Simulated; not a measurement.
# Y2Au: candidate structures, part 3 of 4

2 trial structures of Y2Au are relaxed, then compared.

DFT PBE, scalar-relativistic, plane waves, PAW. The steps go on from the part before.

### 5 A first look at the start (candidate B)

Contents of input.yaml:

```yaml
crystal:
  lattice:
    - [4.2010762426, 0.0, 0.0]
    - [0.0, 4.2010762426, 0.0]
    - [0.0, 0.0, 8.8165023936]
  atoms:
    - { symbol: "Y", position: [0.0, 0.0, 0.0] }
    - { symbol: "Y", position: [0.5, 0.5, 0.0] }
    - { symbol: "Y", position: [0.5, 0.0, 0.64] }
    - { symbol: "Y", position: [0.0, 0.5, 0.36] }
    - { symbol: Au, position: [0.5, 0.0, 0.28] }
    - { symbol: Au, position: [0.0, 0.5, 0.72] }
basis:
  ecutwfc: 420
kpoints:
  mp_grid: { grid: [4, 4, 2] }
hamiltonian:
  xc: pbe
scf:
  occupations: { method: gaussian, width: 0.1 }
  lower_state_search: "off"
output:
  forces: true
  stress: true
  eigenvalues: true
```

Launch:

```console
dft run input.yaml --threads 1 --pin off --max-ram 2560MiB --backend cpu --events-out ev --progress --plain --runs-dir out
```

What it wrote (excerpt; [...] marks lines left out):

```text
[...]
SCF converged after 7 iterations
Free energy (F): -41695.831959 eV
[...]
E sigma→0 (E₀):  -41695.805796 eV
Entropy (-TS):   -0.052327 eV (-8.721 meV/atom)
Fermi energy:    12.679706 eV
[...]
--- Forces (eV/Å), atoms counted from 1 ---
  atom   1  Y     -0.00000000     0.00000000     0.00000000
  atom   2  Y      0.00000000     0.00000000    -0.00000000
  atom   3  Y      0.00000000     0.00000000    -0.17495841
  atom   4  Y     -0.00000000     0.00000000     0.17495841
  atom   5  Au    -0.00000000     0.00000000    -0.16959345
  atom   6  Au     0.00000000     0.00000000     0.16959345
[...]
--- Stress (GPa, compression-positive) ---
        4.075410       0.000000      -0.000000
        0.000000       4.075410      -0.000000
       -0.000000      -0.000000      -2.539482
  P = ⅓ Tr σ = 1.8704 GPa (18.704 kbar)
--- Band table (eV; the first three rows and the last of 12) ---
[...]
```

It took 7.1 s on 1 thread of Arm Neoverse V1, shared host; peak memory 0.41 GiB.

From the probe: pressure 1.9 GPa, largest force 0.17 eV/Å, gap on this mesh none (metal). The gap decides the next run's mesh: 10×10×4 points.

### 6 Full relaxation (candidate B)

input.yaml: that of step 5 with these lines changed.

```diff
@@ -15,3 +15,3 @@
 kpoints:
-  mp_grid: { grid: [4, 4, 2] }
+  mp_grid: { grid: [10, 10, 4] }
 hamiltonian:
@@ -20,3 +20,2 @@
   occupations: { method: gaussian, width: 0.1 }
-  lower_state_search: "off"
 output:
@@ -25 +24,6 @@
   eigenvalues: true
+relax:
+  adjacent_minimum: "off"
+  f_tol: 0.01
+  max_steps: 80
+  cell: { stress_tol: 0.05 }
```

Launch:

```console
dft run input.yaml --threads 1 --pin off --max-ram 2560MiB --backend cpu --events-out ev --progress --plain --runs-dir out
```

What it wrote:

```text
Warning: RAYON_NUM_THREADS=1 ignored (pool sized by the plan → 1); use --threads N
Engine: dft, aarch64-unknown-linux-gnu
Pseudopotentials: kind: paw
Pseudopotential: Y, paw, valence charge 11, recommended cutoff 420 eV (normal), Y.paw
Pseudopotential: Au, paw, valence charge 19, recommended cutoff 420 eV (normal), Au.paw
Functional definition: PBE
  parameter kappa = 0.804
  parameter beta = 0.06672455060314922
  exchange = pbe_x(kappa = kappa, mu = beta*pi^2/3)
  correlation = pbe_c(beta = beta)
Crystal: 6 atoms, lattice volume = 155.603 Å³
Basis set: ecut = 420 eV, 3033 PW (Γ), exchange–correlation on 60×60×120 points (8 copies of the dense FFT grid, shifted against one another)
Bands: 50, of which v1, the nominal top of the filled ones, is band 41 counted from 1 (40 counted from 0)
Symmetry: 16 space group operations
Space group: P4/nmm (ITA 129), of the structure as read, at distance tolerance 5.4e-5 Å
k-points: 63 of 400
Non-local potential: Y, projectors of the file, l = 0: 3, l = 1: 2, l = 2: 2, l = 3: 1
Non-local potential: Au, projectors of the file, l = 0: 3, l = 1: 2, l = 2: 2, l = 3: 1
PAW form: soft (Blöchl's): semilocal exchange-correlation on the pseudo side does not see the compensation charge
PAW one-centre angular grid: Y, 590 points (default); XC on 64 Gauss nodes
PAW one-centre angular grid: Au, 590 points (default); XC on 64 Gauss nodes
Initial density: superposition of atomic densities (neutral atoms: chi_scale 0, normalization atom), corrected by the library's trained network
Initial wavefunctions: pseudopotential atomic-orbital guess
Functional: x = pbe(κ = 0.804, μ = 0.2195149727645171), c = pbe(β = 0.06672455060314922)
SCF iter   1: F=—  HF=-41695.924520 eV  |F-HF|=—  |Δ(HF+E_count)|=         —  Δρ=5.41e-3  dr2=2.69e-1  ethr=1.77e-3  ⟨swp⟩=5.1  Hψ=10175  notcnv=0
preconditioner: auto → Kerker (q_TF=auto, 2.452 Å⁻¹)  [metal: Δε(μ)=0.009 eV  Ē_g=5.031 eV  σ=0.100 eV  W_gap=0.05  n_scr=38 (ndim 8)  ℏωp=17.4 eV  f_vac=0.000  D(μ)=8.46/eV (n_scr^D=76)]
SCF iter   2: F=—  HF=-41695.913190 eV  |F-HF|=—  |Δ(HF+E_count)|=   1.13e-2  Δρ=2.46e-3  dr2=2.84e-2  ethr=3.28e-4  ⟨swp⟩=1.0  Hψ=3654  notcnv=0
SCF iter   3: F=—  HF=-41695.911239 eV  |F-HF|=—  |Δ(HF+E_count)|=   1.95e-3  Δρ=9.23e-4  dr2=2.29e-3  ethr=3.46e-5  ⟨swp⟩=1.1  Hψ=3035  notcnv=0
SCF iter   4: F=—  HF=-41695.911102 eV  |F-HF|=—  |Δ(HF+E_count)|=   1.36e-4  Δρ=1.68e-4  dr2=8.49e-5  ethr=2.79e-6  ⟨swp⟩=2.4  Hψ=4763  notcnv=0
SCF iter   5: F=—  HF=-41695.911111 eV  |F-HF|=—  |Δ(HF+E_count)|=   8.36e-6  Δρ=6.32e-5  dr2=7.53e-6  ethr=1.04e-7  ⟨swp⟩=2.0  Hψ=4008  notcnv=0
SCF iter   6: F=—  HF=-41695.911110 eV  |F-HF|=—  |Δ(HF+E_count)|=   7.25e-7  Δρ=2.06e-5  dr2=1.25e-6  ethr=9.18e-9  ⟨swp⟩=2.0  Hψ=5323  notcnv=0
SCF iter   7: F=—  HF=-41695.911110 eV  |F-HF|=—  |Δ(HF+E_count)|=   8.61e-8  Δρ=5.50e-6  dr2=1.28e-7  ethr=1.52e-9  ⟨swp⟩=2.0  Hψ=4042  notcnv=0
SCF iter   8: F=-41695.911110 eV  HF=-41695.911110 eV  |F-HF|=2.87e-9  |Δ(HF+E_count)|=   5.52e-9  Δρ=1.40e-6  dr2=6.85e-9  ethr=1.22e-10  ⟨swp⟩=9.7  Hψ=10690  notcnv=0
SCF 1 converged in 8 iterations: F = -41695.911110 eV  dr2 = 6.85e-9
relax step   1: F+E_penalty+E_count = -41695.91110996 eV  Δ(F+E_penalty+E_count) = +0.000e0 eV  max|allowed force component| = 1.429e-1 eV/Å  Δτ_max = 0.0000 Å  P = +1.613 GPa  Ω = 155.603 Å³  (8 SCF iters, dr2 threshold 1.00e-7 eV, accepted)
Crystal: 6 atoms, lattice volume = 161.586 Å³
Basis set: ecut = 420 eV, 3157 PW (Γ), exchange–correlation on 60×60×120 points (8 copies of the dense FFT grid, shifted against one another)
Initial density: handed on by an earlier stage of this run
Initial wavefunctions: those handed on with the density
iter 1 solved again at ethr=1.57e-3 eV; its pass at ethr=3.10e-3 eV (dr2=1.29e0 eV) is discarded
SCF iter   1: F=—  HF=-41696.241836 eV  |F-HF|=—  |Δ(HF+E_count)|=         —  Δρ=1.20e-2  dr2=1.29e0  ethr=1.57e-3  ⟨swp⟩=1.1  Hψ=17142  notcnv=0
preconditioner: auto → Kerker (q_TF=auto, 2.437 Å⁻¹)  [metal: Δε(μ)=0.004 eV  Ē_g=5.052 eV  σ=0.100 eV  W_gap=0.02  n_scr=38 (ndim 8)  ℏωp=17.0 eV  f_vac=0.000  D(μ)=11.99/eV (n_scr^D=148)]
SCF iter   2: F=—  HF=-41696.120637 eV  |F-HF|=—  |Δ(HF+E_count)|=   1.21e-1  Δρ=4.90e-3  dr2=1.50e-1  ethr=1.57e-3  ⟨swp⟩=1.1  Hψ=3157  notcnv=0
SCF iter   3: F=—  HF=-41696.101556 eV  |F-HF|=—  |Δ(HF+E_count)|=   1.91e-2  Δρ=1.52e-3  dr2=5.63e-3  ethr=1.82e-4  ⟨swp⟩=1.2  Hψ=3649  notcnv=0  defer=8
SCF iter   4: F=—  HF=-41696.100632 eV  |F-HF|=—  |Δ(HF+E_count)|=   9.24e-4  Δρ=5.97e-4  dr2=8.95e-4  ethr=6.87e-6  ⟨swp⟩=2.0  Hψ=4120  notcnv=0  defer=8
SCF iter   5: F=—  HF=-41696.100474 eV  |F-HF|=—  |Δ(HF+E_count)|=   1.58e-4  Δρ=1.45e-4  dr2=6.19e-5  ethr=1.09e-6  ⟨swp⟩=2.0  Hψ=4117  notcnv=0  defer=8
SCF iter   6: F=—  HF=-41696.100436 eV  |F-HF|=—  |Δ(HF+E_count)|=   3.85e-5  Δρ=5.21e-5  dr2=9.82e-6  ethr=7.55e-8  ⟨swp⟩=2.3  Hψ=4157  notcnv=0  defer=8
SCF iter   7: F=—  HF=-41696.100435 eV  |F-HF|=—  |Δ(HF+E_count)|=   2.92e-7  Δρ=1.55e-5  dr2=2.06e-6  ethr=1.20e-8  ⟨swp⟩=2.0  Hψ=3328  notcnv=0  defer=8
SCF iter   8: F=-41696.100435 eV  HF=-41696.100435 eV  |F-HF|=2.38e-7  |Δ(HF+E_count)|=   1.02e-7  Δρ=5.53e-6  dr2=2.86e-7  ethr=7.32e-10  ⟨swp⟩=9.7  Hψ=11239  notcnv=0
the search or the solves at the SCF's close seem to have found levels that the self-consistency loop had missed (the run counts 3). By its estimate they hold under 1e-12 electrons; where the run keeps them, the occupations were computed again with them
SCF 2 converged in 8 iterations: F = -41696.100435 eV  dr2 = 2.86e-7
relax step   2: F+E_penalty+E_count = -41696.10043515 eV  Δ(F+E_penalty+E_count) = -1.893e-1 eV  max|allowed force component| = 3.322e-1 eV/Å  Δτ_max = 0.0319 Å  P = -0.712 GPa  Ω = 161.586 Å³  energy of the carried Pulay correction = -6.139e-4 eV  (8 SCF iters, dr2 threshold 6.00e-7 eV, accepted)
Crystal: 6 atoms, lattice volume = 157.641 Å³
Basis set: ecut = 420 eV, 3075 PW (Γ), exchange–correlation on 60×60×120 points (8 copies of the dense FFT grid, shifted against one another)
iter 1 solved again at ethr=1.42e-3 eV; its pass at ethr=3.10e-3 eV (dr2=1.16e0 eV) is discarded
SCF iter   1: F=—  HF=-41696.423197 eV  |F-HF|=—  |Δ(HF+E_count)|=         —  Δρ=1.07e-2  dr2=1.16e0  ethr=1.42e-3  ⟨swp⟩=1.0  Hψ=16804  notcnv=0
preconditioner: auto → Kerker (q_TF=auto, 2.447 Å⁻¹)  [metal: Δε(μ)=0.013 eV  Ē_g=4.935 eV  σ=0.100 eV  W_gap=0.07  n_scr=38 (ndim 8)  ℏωp=17.2 eV  f_vac=0.000  D(μ)=9.05/eV (n_scr^D=84)]
SCF iter   2: F=—  HF=-41696.332684 eV  |F-HF|=—  |Δ(HF+E_count)|=   9.05e-2  Δρ=4.48e-3  dr2=1.82e-1  ethr=1.42e-3  ⟨swp⟩=1.1  Hψ=3159  notcnv=0
SCF iter   3: F=—  HF=-41696.315109 eV  |F-HF|=—  |Δ(HF+E_count)|=   1.76e-2  Δρ=1.17e-3  dr2=5.64e-3  ethr=2.22e-4  ⟨swp⟩=1.5  Hψ=3297  notcnv=0
SCF iter   4: F=—  HF=-41696.314729 eV  |F-HF|=—  |Δ(HF+E_count)|=   3.80e-4  Δρ=4.24e-4  dr2=3.67e-4  ethr=6.88e-6  ⟨swp⟩=2.0  Hψ=4241  notcnv=0
SCF iter   5: F=—  HF=-41696.314648 eV  |F-HF|=—  |Δ(HF+E_count)|=   8.08e-5  Δρ=1.27e-4  dr2=3.39e-5  ethr=4.47e-7  ⟨swp⟩=2.0  Hψ=4185  notcnv=0  defer=2
SCF iter   6: F=—  HF=-41696.314646 eV  |F-HF|=—  |Δ(HF+E_count)|=   1.77e-6  Δρ=2.99e-5  dr2=3.96e-6  ethr=4.14e-8  ⟨swp⟩=2.1  Hψ=4242  notcnv=0  defer=2
SCF iter   7: F=-41696.314646 eV  HF=-41696.314646 eV  |F-HF|=1.10e-7  |Δ(HF+E_count)|=   6.69e-8  Δρ=8.49e-6  dr2=2.26e-7  ethr=7.32e-10  ⟨swp⟩=7.6  Hψ=12094  notcnv=0
the search or the solves at the SCF's close seem to have found levels that the self-consistency loop had missed (the run counts 2). By its estimate they hold under 1e-12 electrons; where the run keeps them, the occupations were computed again with them
SCF 3 converged in 7 iterations: F = -41696.314646 eV  dr2 = 2.26e-7
relax step   3: F+E_penalty+E_count = -41696.31464600 eV  Δ(F+E_penalty+E_count) = -2.142e-1 eV  max|allowed force component| = 2.854e-1 eV/Å  Δτ_max = 0.0988 Å  P = +0.942 GPa  Ω = 157.641 Å³  energy of the carried Pulay correction = -2.117e-4 eV  (7 SCF iters, dr2 threshold 6.00e-7 eV, accepted)
[... from here on, the SCF cycles and remarks between the steps are left out ...]
relax step   4: F+E_penalty+E_count = -41696.49144479 eV  Δ(F+E_penalty+E_count) = -1.768e-1 eV  max|allowed force component| = 5.827e-1 eV/Å  Δτ_max = 0.0473 Å  P = +1.989 GPa  Ω = 157.370 Å³  energy of the carried Pulay correction = -1.837e-4 eV  (7 SCF iters, dr2 threshold 6.00e-7 eV, accepted)
relax step   5: F+E_penalty+E_count = -41696.59696284 eV  Δ(F+E_penalty+E_count) = -1.055e-1 eV  max|allowed force component| = 5.438e-1 eV/Å  Δτ_max = 0.1450 Å  P = -0.238 GPa  Ω = 164.939 Å³  energy of the carried Pulay correction = -9.478e-4 eV  (7 SCF iters, dr2 threshold 6.00e-7 eV, accepted)
relax step   6: F+E_penalty+E_count = -41696.62178660 eV  Δ(F+E_penalty+E_count) = -2.482e-2 eV  max|allowed force component| = 4.468e-1 eV/Å  Δτ_max = 0.1508 Å  P = +0.650 GPa  Ω = 164.698 Å³  energy of the carried Pulay correction = -9.240e-4 eV  (7 SCF iters, dr2 threshold 6.00e-7 eV, accepted)
relax step   7: F+E_penalty+E_count = -41696.65654534 eV  Δ(F+E_penalty+E_count) = -3.476e-2 eV  max|allowed force component| = 1.812e-2 eV/Å  Δτ_max = 0.0822 Å  P = -0.059 GPa  Ω = 165.416 Å³  energy of the carried Pulay correction = -9.947e-4 eV  (7 SCF iters, dr2 threshold 6.00e-7 eV, accepted)
relax step   8: F+E_penalty+E_count = -41696.65673406 eV  Δ(F+E_penalty+E_count) = -1.887e-4 eV  max|allowed force component| = 5.598e-3 eV/Å  Δτ_max = 0.0052 Å  P = -0.025 GPa  Ω = 165.196 Å³  energy of the carried Pulay correction = -9.731e-4 eV  (7 SCF iters, dr2 threshold 2.17e-8 eV, accepted)
relax step   9: F+E_penalty+E_count = -41696.66749611 eV  Δ(F+E_penalty+E_count) = -1.076e-2 eV  max|allowed force component| = 6.272e-3 eV/Å  Δτ_max = 0.0000 Å  P = +0.118 GPa  Ω = 165.196 Å³  stress off target by 2.01e-1 GPa  SCF on the basis re-selected at this cell (its energy is not comparable with the rows above)  (8 SCF iters)
relax step  10: F+E_penalty+E_count = -41696.66822631 eV  Δ(F+E_penalty+E_count) = -7.302e-4 eV  max|allowed force component| = 1.815e-3 eV/Å  Δτ_max = 0.0093 Å  P = +0.006 GPa  Ω = 165.728 Å³  energy of the carried Pulay correction = -5.173e-5 eV  (7 SCF iters, dr2 threshold 1.01e-7 eV, accepted)
iter 1 solved again at ethr=4.32e-7 eV; its pass at ethr=3.10e-3 eV (dr2=3.54e-4 eV) is discarded
SCF iter   1: F=—  HF=-41696.668230 eV  |F-HF|=—  |Δ(HF+E_count)|=         —  Δρ=9.39e-5  dr2=3.40e-7  ethr=4.32e-7  ⟨swp⟩=3.1  Hψ=17975  notcnv=0
eigensolver tolerance schedule: the retry pair's looser diagonalisation over-reported the residual by 1038.73 of it (diagonalisation noise at 0.17 of the residual, at the tolerance the schedule requests for it); recorded, not acted on — ethr = c·dr2/N_el stays at c = 1.0e-1
preconditioner: auto → Kerker (q_TF=auto, 2.426 Å⁻¹)  [metal: Δε(μ)=0.015 eV  Ē_g=5.046 eV  σ=0.100 eV  W_gap=0.09  n_scr=36 (ndim 8)  ℏωp=16.8 eV  f_vac=0.000  D(μ)=7.57/eV (n_scr^D=58)]
SCF iter   2: F=—  HF=-41696.668252 eV  |F-HF|=—  |Δ(HF+E_count)|=   2.20e-5  Δρ=4.76e-5  dr2=9.57e-8  ethr=4.15e-10  ⟨swp⟩=2.1  Hψ=5350  notcnv=0
SCF iter   3: F=—  HF=-41696.668276 eV  |F-HF|=—  |Δ(HF+E_count)|=   2.36e-5  Δρ=1.39e-6  dr2=4.06e-9  ethr=1.17e-10  ⟨swp⟩=2.0  Hψ=4098  notcnv=0
SCF iter   4: F=—  HF=-41696.668276 eV  |F-HF|=—  |Δ(HF+E_count)|=   1.70e-9  Δρ=4.98e-7  dr2=6.02e-10  ethr=4.96e-12  ⟨swp⟩=2.0  Hψ=3811  notcnv=0
SCF iter   5: F=—  HF=-41696.668276 eV  |F-HF|=—  |Δ(HF+E_count)|=  3.64e-10  Δρ=1.75e-7  dr2=1.23e-10  ethr=1.00e-12  ⟨swp⟩=2.2  Hψ=4137  notcnv=0
SCF iter   6: F=-41696.668276 eV  HF=-41696.668276 eV  |F-HF|=2.91e-11  |Δ(HF+E_count)|=  7.28e-12  Δρ=1.24e-7  dr2=2.84e-11  ethr=1.00e-12  ⟨swp⟩=5.1  Hψ=10259  notcnv=0
SCF 11 converged in 6 iterations: F = -41696.668276 eV  dr2 = 2.84e-11
relax step  11: F+E_penalty+E_count = -41696.66827568 eV  Δ(F+E_penalty+E_count) = -4.937e-5 eV  max|allowed force component| = 1.611e-3 eV/Å  Δτ_max = 0.0000 Å  P = +0.006 GPa  Ω = 165.728 Å³  stress off target by 3.04e-2 GPa  SCF on the basis re-selected at this cell (its energy is not comparable with the rows above)  (6 SCF iters)
basis re-selected at this cell: Δ(F+E_penalty+E_count) = -4.937e-5 eV, ΔP = -0.001 GPa vs the last step (what re-selecting the basis moved, of the pressure what is left beyond the Pulay correction that the steps carried, after the strain that the cell walked since its last selection, with what the two solves' SCF thresholds leave and, on support functions, any second-order correction that the steps lacked; it is no measure of the basis error at this ecutwfc). This SCF's stress stands 3.04e-2 GPa from its target on what of the cell is left free (relax.cell.stress_tol is 5.00e-2 GPa) and its largest allowed force component is 1.61e-3 eV/Å (relax.f_tol is 1.00e-2 eV/Å): within both
SCF converged after 6 iterations
Free energy (F): -41696.668276 eV
Harris-Foulkes:  -41696.668276 eV  (|F-HF|=2.91e-11)
Internal energy: -41696.630403 eV  (E = F + TS)
E sigma→0 (E₀):  -41696.649339 eV
Entropy (-TS):   -0.037873 eV (-6.312 meV/atom)
Fermi energy:    11.636646 eV
--- Per-component energies (eV) ---
  E_band       = -1170.429925
  E_kinetic    = 2426.705713
  E_local      = -7929.245135  (includes V_loc(G=0)·N_el)
  E_nonlocal   = 339.144059
  E_hartree    = 3136.762002
  E_xc         = -1151.428802
  E_vxc        = -1349.395913  (∫ρ·V_xc dr)
  E_paw        = -30710.576915  (= ΣΔE_a)
  E_vpaw       = -931.165150  (= ΣTr[D̂ρ^β])
  E_aug_tail   = 0.002842  (compensation charges beyond the density's cutoff)
  E_ewald      = -7807.994168
  E_smearing   = -0.037873  (= −TS)
  E_closure    = 0.000000  (closes the sum)
  Σ components = -41696.668276   (vs F -41696.668276, Δ=0.00e0)
--- Forces (eV/Å), atoms counted from 1 ---
  atom   1  Y     -0.00000000    -0.00000000     0.00000000
  atom   2  Y      0.00000000     0.00000000    -0.00000000
  atom   3  Y      0.00000000    -0.00000000     0.00161093
  atom   4  Y     -0.00000000     0.00000000    -0.00161093
  atom   5  Au     0.00000000     0.00000000    -0.00147180
  atom   6  Au    -0.00000000     0.00000000     0.00147180
  max |Σ_I F_I| component: 1.32e-17 eV/Å
--- Stress (GPa, compression-positive) ---
        0.024025      -0.000000      -0.000000
       -0.000000       0.024025       0.000000
       -0.000000       0.000000      -0.030402
  P = ⅓ Tr σ = 0.0059 GPa (0.059 kbar)
--- Band table (eV; the first three rows and the last of 63) ---
  k-point 0: bands = ["-94.4816", "-94.4816", "-45.9263", "-45.9261", "-45.8385", "-45.8385", "-45.8385", "-45.8385", "-31.4327", "-31.4148", "-30.8917", "-30.7920", "-11.4406", "-11.4406", "-11.4255", "-11.4222", "-11.3359", "-11.3359", "-11.1537", "-11.1537", "-10.8885", "-10.7937", "-10.6668", "-10.6668", "5.4217", "6.5318", "6.7352", "6.7953", "6.9155", "6.9368", "6.9368", "6.9777", "6.9777", "7.1267", "7.1670", "7.3928", "9.4189", "10.8211", "11.1482", "11.1482", "11.8966", "11.9916", "13.0013", "13.0857", "13.0857", "13.5710", "13.5710", "13.5972", "13.8038", "14.0097"]
  k-point 1: bands = ["-94.4816", "-94.4816", "-45.9263", "-45.9261", "-45.8385", "-45.8385", "-45.8385", "-45.8385", "-31.4323", "-31.4151", "-30.8917", "-30.7920", "-11.4479", "-11.4358", "-11.4358", "-11.3943", "-11.3444", "-11.3444", "-11.1499", "-11.1499", "-10.8951", "-10.7937", "-10.6668", "-10.6668", "5.6398", "6.6105", "6.7540", "6.8363", "6.8774", "6.8774", "6.9412", "7.0253", "7.0253", "7.0428", "7.0878", "7.1384", "9.4568", "10.4373", "11.3394", "11.3394", "11.9491", "11.9928", "12.7168", "13.0448", "13.0448", "13.2796", "13.2796", "13.5938", "13.6536", "13.9882"]
  k-point 2: bands = ["-94.4816", "-94.4816", "-45.9263", "-45.9262", "-45.8385", "-45.8385", "-45.8385", "-45.8385", "-31.4320", "-31.4154", "-30.8918", "-30.7920", "-11.4567", "-11.4301", "-11.4301", "-11.3799", "-11.3536", "-11.3536", "-11.1463", "-11.1463", "-10.9019", "-10.7937", "-10.6669", "-10.6669", "6.0743", "6.4774", "6.7198", "6.7557", "6.8433", "6.8433", "6.8990", "6.9781", "7.0274", "7.0476", "7.0476", "7.0986", "9.7314", "9.8120", "11.6395", "11.6395", "11.9940", "12.0135", "12.5672", "12.5672", "12.6248", "13.3729", "13.4258", "13.4258", "13.5906", "14.0381"]
  k-point 62: bands = ["-94.4816", "-94.4816", "-45.9262", "-45.9262", "-45.8386", "-45.8386", "-45.8386", "-45.8386", "-31.4227", "-31.4227", "-30.8411", "-30.8411", "-11.4714", "-11.4714", "-11.4570", "-11.4570", "-11.3332", "-11.3332", "-11.1921", "-11.1921", "-10.8406", "-10.8406", "-10.6150", "-10.6150", "6.7806", "6.7806", "6.7957", "6.7957", "6.8657", "6.8657", "6.9734", "6.9734", "7.2530", "7.2530", "7.6897", "7.6897", "9.8920", "9.8920", "11.4100", "11.4100", "11.5185", "11.5185", "12.5486", "12.5486", "12.7059", "12.7059", "12.7125", "12.7125", "14.3994", "14.3994"]
--- Relaxed structure (9 steps of the walk, 9 accepted, 2 SCFs on fresh bases) ---
  F+E_penalty+E_count = -41696.66827568 eV   max|allowed force component| = 1.611e-3 eV/Å   (the final SCF, on the basis selected at the relaxed cell)
  cell:  # Å, volume = 165.7285 Å³
    - [4.737531366582936, 3.1025766575024867e-34, -2.2940287013202786e-33]
    - [3.854716453260665e-34, 4.737531366582936, -4.536343143166514e-34]
    - [-6.35331509120482e-33, -9.520103390260363e-34, 7.384022044988704]
  atoms:
    - { symbol: Y, position: [1.5564775146009238e-33, 8.249483254413533e-35, 1.3117246110627427e-19] }
    - { symbol: Y, position: [0.49999999999999994, 0.49999999999999994, 1.3117246110627434e-19] }
    - { symbol: Y, position: [0.49999999999999994, -4.5187111603408426e-35, 0.626596271692004] }
    - { symbol: Y, position: [-3.406649055272122e-34, 0.49999999999999994, 0.3734037283079958] }
    - { symbol: Au, position: [0.49999999999999994, -3.2114486185777717e-35, 0.24446007422134297] }
    - { symbol: Au, position: [-8.069795941753593e-34, 0.49999999999999994, 0.7555399257786568] }
```

It took 6.9 min on 1 thread of Arm Neoverse V1, shared host; peak memory 0.64 GiB.

Step by step:

| step | E - E(step 1) (eV/cell) | largest force component (eV/Å) | pressure (GPa) | volume (Å³) |
| --- | --- | --- | --- | --- |
| 1 | 0.0000 | 0.1429 | 1.61 | 155.60 |
| 2 | -0.1893 | 0.3322 | -0.71 | 161.59 |
| 3 | -0.4035 | 0.2854 | 0.94 | 157.64 |
| 4 | -0.5803 | 0.5827 | 1.99 | 157.37 |
| 5 | -0.6859 | 0.5438 | -0.24 | 164.94 |
| 6 | -0.7107 | 0.4468 | 0.65 | 164.70 |
| 7 | -0.7454 | 0.0181 | -0.06 | 165.42 |
| 8 | -0.7456 | 0.0056 | -0.02 | 165.20 |
| 9 | -0.7564 | 0.0063 | 0.12 | 165.20 |
| 10 | -0.7571 | 0.0018 | 0.01 | 165.73 |
| 11 | -0.7572 | 0.0016 | 0.01 | 165.73 |

Step 1 is the start. Steps 9, 11 each repeat the geometry before them on a plane-wave basis chosen anew, so the energy can jump there without any move.

|  | before | after | change |
| --- | --- | --- | --- |
| a (Å) | 4.201 | 4.738 | +12.8 % |
| b (Å) | 4.201 | 4.738 | +12.8 % |
| c (Å) | 8.817 | 7.384 | -16.2 % |
| volume (Å³/atom) | 25.93 | 27.62 | +6.5 % |
| shortest distance (Å) | 2.971 | 2.822 | -5.0 % |
| space group (0.01 Å) | P4/nmm | P4/nmm | same |

Forces and stress were held to the start's 16 operations: a distortion of lower symmetry was not tested.

[end of part 3 of 4]
